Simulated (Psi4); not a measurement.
# SnNH4Cl (SMILES [NH2][SnH2][Cl]) at B3LYP/def2-TZVPD (density fitting, core potential, sweep point 6)

Aim: the vertical ionisation energy of SnNH4Cl at B3LYP/def2-TZVPD (density fitting, core potential, sweep point 6), from 2 runs. 

The calculation is run with Psi4 1.11.

4 further runs of the same task are left out: 4 set aside as unsound or not needed. Runs told in other sessions of the task aren't counted.

## 1. The molecule

The species is SnNH4Cl (7 atoms), meant as a singlet with charge 0. SMILES: `[NH2][SnH2][Cl]`. The coordinates come from a PBE0-D4/def2-TZVP relaxation. This is one conformer, not always the lowest.

Bond lengths: N1–Sn2 2.002 Å, Sn2–Cl3 2.335 Å, N1–H4 1.009 Å, N1–H5 1.009 Å, Sn2–H6 1.700 Å, Sn2–H7 1.700 Å. Angles: N1–Sn2–Cl3 106.6°, N1–Sn2–H6 110.9°, N1–Sn2–H7 110.9°, Cl3–Sn2–H6 105.3°, Cl3–Sn2–H7 105.3°, Sn2–N1–H4 116.4°, Sn2–N1–H5 116.4°, H6–Sn2–H7 117.0°, H4–N1–H5 109.9°.

## 2. A single-point energy at B3LYP/def2-TZVPD (density fitting, core potential, sweep point 6)

calc.py

```python
import psi4

psi4.set_memory(1600000000)
psi4.set_num_threads(1)
psi4.set_output_file('psi4.out', False)

m = psi4.geometry("""
0 1
N     -1.83832557    -0.03798350    -1.57829926
Sn     1.06259300     0.07823466     0.84867600
Cl     1.59946419    -4.03173069     2.36404738
H     -3.40812107     0.91746203    -1.07052985
H     -1.42938884     0.31218276    -3.40717620
H      0.32654467     1.84588448     3.42909703
H      3.80288485     0.78763785    -0.67217558
units bohr
symmetry c1
""")

psi4.set_options({
    'basis': 'def2-TZVPD',
    'puream': True,
    'scf_type': 'df',
    'dft_radial_points': 99,
    'dft_spherical_points': 590,
})

energy_value, wavefunction = psi4.energy("b3lyp", molecule=m, return_wfn=True)
print(f'b3lyp energy: {energy_value:.10f} Eh')
for k, v in sorted(psi4.core.scalar_variables().items()):
    print(f'{k:45s} {v:18.10f}')
```

Launch:

```console
$ python calc.py
```

psi4.out:

```text
[...]
    !!!  WARNING: ECP capability is in beta. Please check occupations closely.  !!!
[...]
  Running in c1 symmetry.
[...]
  Nuclear repulsion =  186.923705874778818
[...]
  Multiplicity = 1
[...]
  Nalpha       = 25
  Nbeta        = 25
[...]
    Number of basis functions: 175
[...]
   @DF-RKS iter   1:  -731.21741059838223   -8.09030e-01   6.74404e-03 ADIIS/DIIS
[...]
   @DF-RKS iter   9:  -731.82639031431825   -2.46610e-07   8.83202e-07 DIIS
[...]
    Orbital Energies [Eh]
    ---------------------
    Doubly Occupied:
       1A   -101.496336     2A    -14.311628     3A     -9.429382
       4A     -7.188468     5A     -7.183454     6A     -7.183362
       7A     -5.126558     8A     -3.469372     9A     -3.466003
      10A     -3.465955    11A     -1.057592    12A     -1.054303
      13A     -1.052030    14A     -1.048377    15A     -1.047502
      16A     -0.842799    17A     -0.790461    18A     -0.529400
      19A     -0.494263    20A     -0.388632    21A     -0.362026
      22A     -0.359760    23A     -0.308829    24A     -0.304254
      25A     -0.273780
[...]
  @DF-RKS Final Energy:  -731.82639031431825
   => Energetics <=
    Nuclear Repulsion Energy =            186.9237058747788183
    One-Electron Energy =               -1461.5872135877455094
    Two-Electron Energy =                 587.1541040744132260
    DFT Exchange-Correlation Energy =     -44.3169866757647384
    Empirical Dispersion Energy =           0.0000000000000000
    VV10 Nonlocal Energy =                  0.0000000000000000
    Total Energy =                       -731.8263903143182461
[...]
 Multipole Moments:
 ------------------------------------------------------------------------------------
     Multipole            Electronic (a.u.)      Nuclear  (a.u.)        Total (a.u.)
 ------------------------------------------------------------------------------------
 L = 1.  Multiply by 2.5417464519 to convert [e a0] to [Debye]
 Dipole X            :          8.2070497           -8.3750827           -0.1680330
 Dipole Y            :         27.4179333          -26.1362595            1.2816738
 Dipole Z            :         -0.1255180           -0.3481298           -0.4736478
 Magnitude           :                                                    1.3766863
[...]
```

On the terminal:

```text
b3lyp energy: -731.8263903143 Eh
CURRENT ENERGY                                   -731.8263903143
CURRENT REFERENCE ENERGY                         -731.8263903143
DD SOLVATION ENERGY                                 0.0000000000
DFT FUNCTIONAL TOTAL ENERGY                      -731.8263903143
DFT TOTAL ENERGY                                 -731.8263903143
DFT VV10 ENERGY                                     0.0000000000
DFT XC ENERGY                                     -44.3169866758
GRID ELECTRONS ALPHA                               24.9999995833
GRID ELECTRONS BETA                                24.9999995833
GRID ELECTRONS TOTAL                               49.9999991666
NUCLEAR REPULSION ENERGY                          186.9237058748
ONE-ELECTRON ENERGY                             -1461.5872135877
PCM POLARIZATION ENERGY                             0.0000000000
PE ENERGY                                           0.0000000000
SCF ITERATION ENERGY                             -731.8263903143
SCF ITERATIONS                                      9.0000000000
SCF TOTAL ENERGY                                 -731.8263903143
TWO-ELECTRON ENERGY                               587.1541040744
XC GRID RADIAL POINTS                              99.0000000000
XC GRID SPHERICAL POINTS                          590.0000000000
XC GRID TOTAL POINTS                           392049.0000000000
```

Wall time 35 s (1 thread of Intel Xeon Platinum 8488C (Sapphire Rapids), shared host); peak memory 1.1 GiB.

## 3. The doublet cation

job.py

```python
import psi4

psi4.set_memory('1600 MB')
psi4.set_num_threads(1)
psi4.set_output_file('output.dat', False)

m = psi4.geometry("""
1 2
N     -1.83832557    -0.03798350    -1.57829926
Sn     1.06259300     0.07823466     0.84867600
Cl     1.59946419    -4.03173069     2.36404738
H     -3.40812107     0.91746203    -1.07052985
H     -1.42938884     0.31218276    -3.40717620
H      0.32654467     1.84588448     3.42909703
H      3.80288485     0.78763785    -0.67217558
units bohr
symmetry c1
""")

options = {'reference': 'uks', 'puream': True, 'scf_type': 'df', 'dft_radial_points': 99, 'dft_spherical_points': 590, 'maxiter': 100}
psi4.set_options(options)

e_tot, wfn = psi4.energy("b3lyp/def2-TZVPD", molecule=m, return_wfn=True)
print(f'total energy {e_tot:.8f} hartree = {e_tot * 27.211386:.5f} eV')
for k, v in sorted(psi4.core.scalar_variables().items()):
    print(f'{k:45s} {v:18.10f}')
```

Launch:

```console
$ python job.py
```

output.dat:

```text
[...]
    !!!  WARNING: ECP capability is in beta. Please check occupations closely.  !!!
[...]
  Running in c1 symmetry.
[...]
  Nuclear repulsion =  186.923705874778818
[...]
  Multiplicity = 2
[...]
  Nalpha       = 25
  Nbeta        = 24
[...]
    Number of basis functions: 175
[...]
   @DF-UKS iter   1:  -730.80549574325994   -3.97115e-01   6.68917e-03 DIIS/ADIIS
[...]
   @DF-UKS iter  16:  -731.46443282143173   -1.62271e-07   8.94959e-07 DIIS
[...]
   @S^2 Observed:                7.569364057E-01
[...]
    Orbital Energies [Eh]
    ---------------------
    Alpha Occupied:
       1A   -101.695214     2A    -14.653132     3A     -9.626481
       4A     -7.387978     5A     -7.380279     6A     -7.379324
       7A     -5.344482     8A     -3.687847     9A     -3.685350
      10A     -3.681479    11A     -1.283397    12A     -1.272459
      13A     -1.267948    14A     -1.264793    15A     -1.264313
      16A     -1.161345    17A     -0.984467    18A     -0.792868
      19A     -0.767137    20A     -0.655608    21A     -0.626347
      22A     -0.560046    23A     -0.545830    24A     -0.499214
      25A     -0.489644
    Alpha Virtual:
[...]
  @DF-UKS Final Energy:  -731.46443282143173
   => Energetics <=
    Nuclear Repulsion Energy =            186.9237058747788183
    One-Electron Energy =               -1450.3568204626144507
    Two-Electron Energy =                 576.0358972715296204
    DFT Exchange-Correlation Energy =     -44.0672155051256951
    Empirical Dispersion Energy =           0.0000000000000000
    VV10 Nonlocal Energy =                  0.0000000000000000
    Total Energy =                       -731.4644328214317284
  UHF NO Occupations:
  HONO-2 :   23  A 1.9993212
  HONO-1 :   24  A 1.9978946
[...]
 Multipole Moments:
 ------------------------------------------------------------------------------------
     Multipole            Electronic (a.u.)      Nuclear  (a.u.)        Total (a.u.)
 ------------------------------------------------------------------------------------
 L = 1.  Multiply by 2.5417464519 to convert [e a0] to [Debye]
 Dipole X            :          6.9475517           -8.3750827           -1.4275310
 Dipole Y            :         27.6288474          -26.1362595            1.4925878
 Dipole Z            :         -1.2509620           -0.3481298           -1.5990918
 Magnitude           :                                                    2.6120409
[...]
```

On the terminal:

```text
total energy -731.46443282 hartree = -19904.16103 eV
CURRENT ENERGY                                   -731.4644328214
CURRENT REFERENCE ENERGY                         -731.4644328214
DD SOLVATION ENERGY                                 0.0000000000
DFT FUNCTIONAL TOTAL ENERGY                      -731.4644328214
DFT TOTAL ENERGY                                 -731.4644328214
DFT VV10 ENERGY                                     0.0000000000
DFT XC ENERGY                                     -44.0672155051
GRID ELECTRONS ALPHA                               24.9999994741
GRID ELECTRONS BETA                                23.9999993668
GRID ELECTRONS TOTAL                               48.9999988409
NUCLEAR REPULSION ENERGY                          186.9237058748
ONE-ELECTRON ENERGY                             -1450.3568204626
PCM POLARIZATION ENERGY                             0.0000000000
PE ENERGY                                           0.0000000000
SCF ITERATION ENERGY                             -731.4644328214
SCF ITERATIONS                                     16.0000000000
SCF TOTAL ENERGY                                 -731.4644328214
TWO-ELECTRON ENERGY                               576.0358972715
XC GRID RADIAL POINTS                              99.0000000000
XC GRID SPHERICAL POINTS                          590.0000000000
XC GRID TOTAL POINTS                           392049.0000000000
```

Run time: 89 s. Hardware: 1 thread of Intel Xeon Platinum 8488C (Sapphire Rapids), shared host; peak memory 1.1 GiB.

## 4. Outcome

Level: B3LYP/def2-TZVPD (density fitting, core potential, sweep point 6).

```
                                          quantity          value
                     singlet SnNH4Cl: total energy  -731.82639 Eh
                    singlet SnNH4Cl: dipole moment         3.50 D
                      singlet SnNH4Cl: HOMO energy       -7.45 eV
                      singlet SnNH4Cl: LUMO energy       -0.95 eV
                    singlet SnNH4Cl: HOMO–LUMO gap        6.50 eV
                      doublet cation: total energy  -731.46443 Eh
doublet cation: HOMO energy (highest over α and β)      -13.25 eV
 doublet cation: LUMO energy (lowest over α and β)      -12.21 eV
                              doublet cation: ⟨S²⟩          0.757
vertical ionisation energy (to the doublet cation)       9.849 eV
```

**Reading.** Removing an electron at fixed nuclei costs 9.85 eV (950 kJ/mol). −ε(HOMO) before ionisation, 7.45 eV, is 2.40 eV below this ionisation energy.
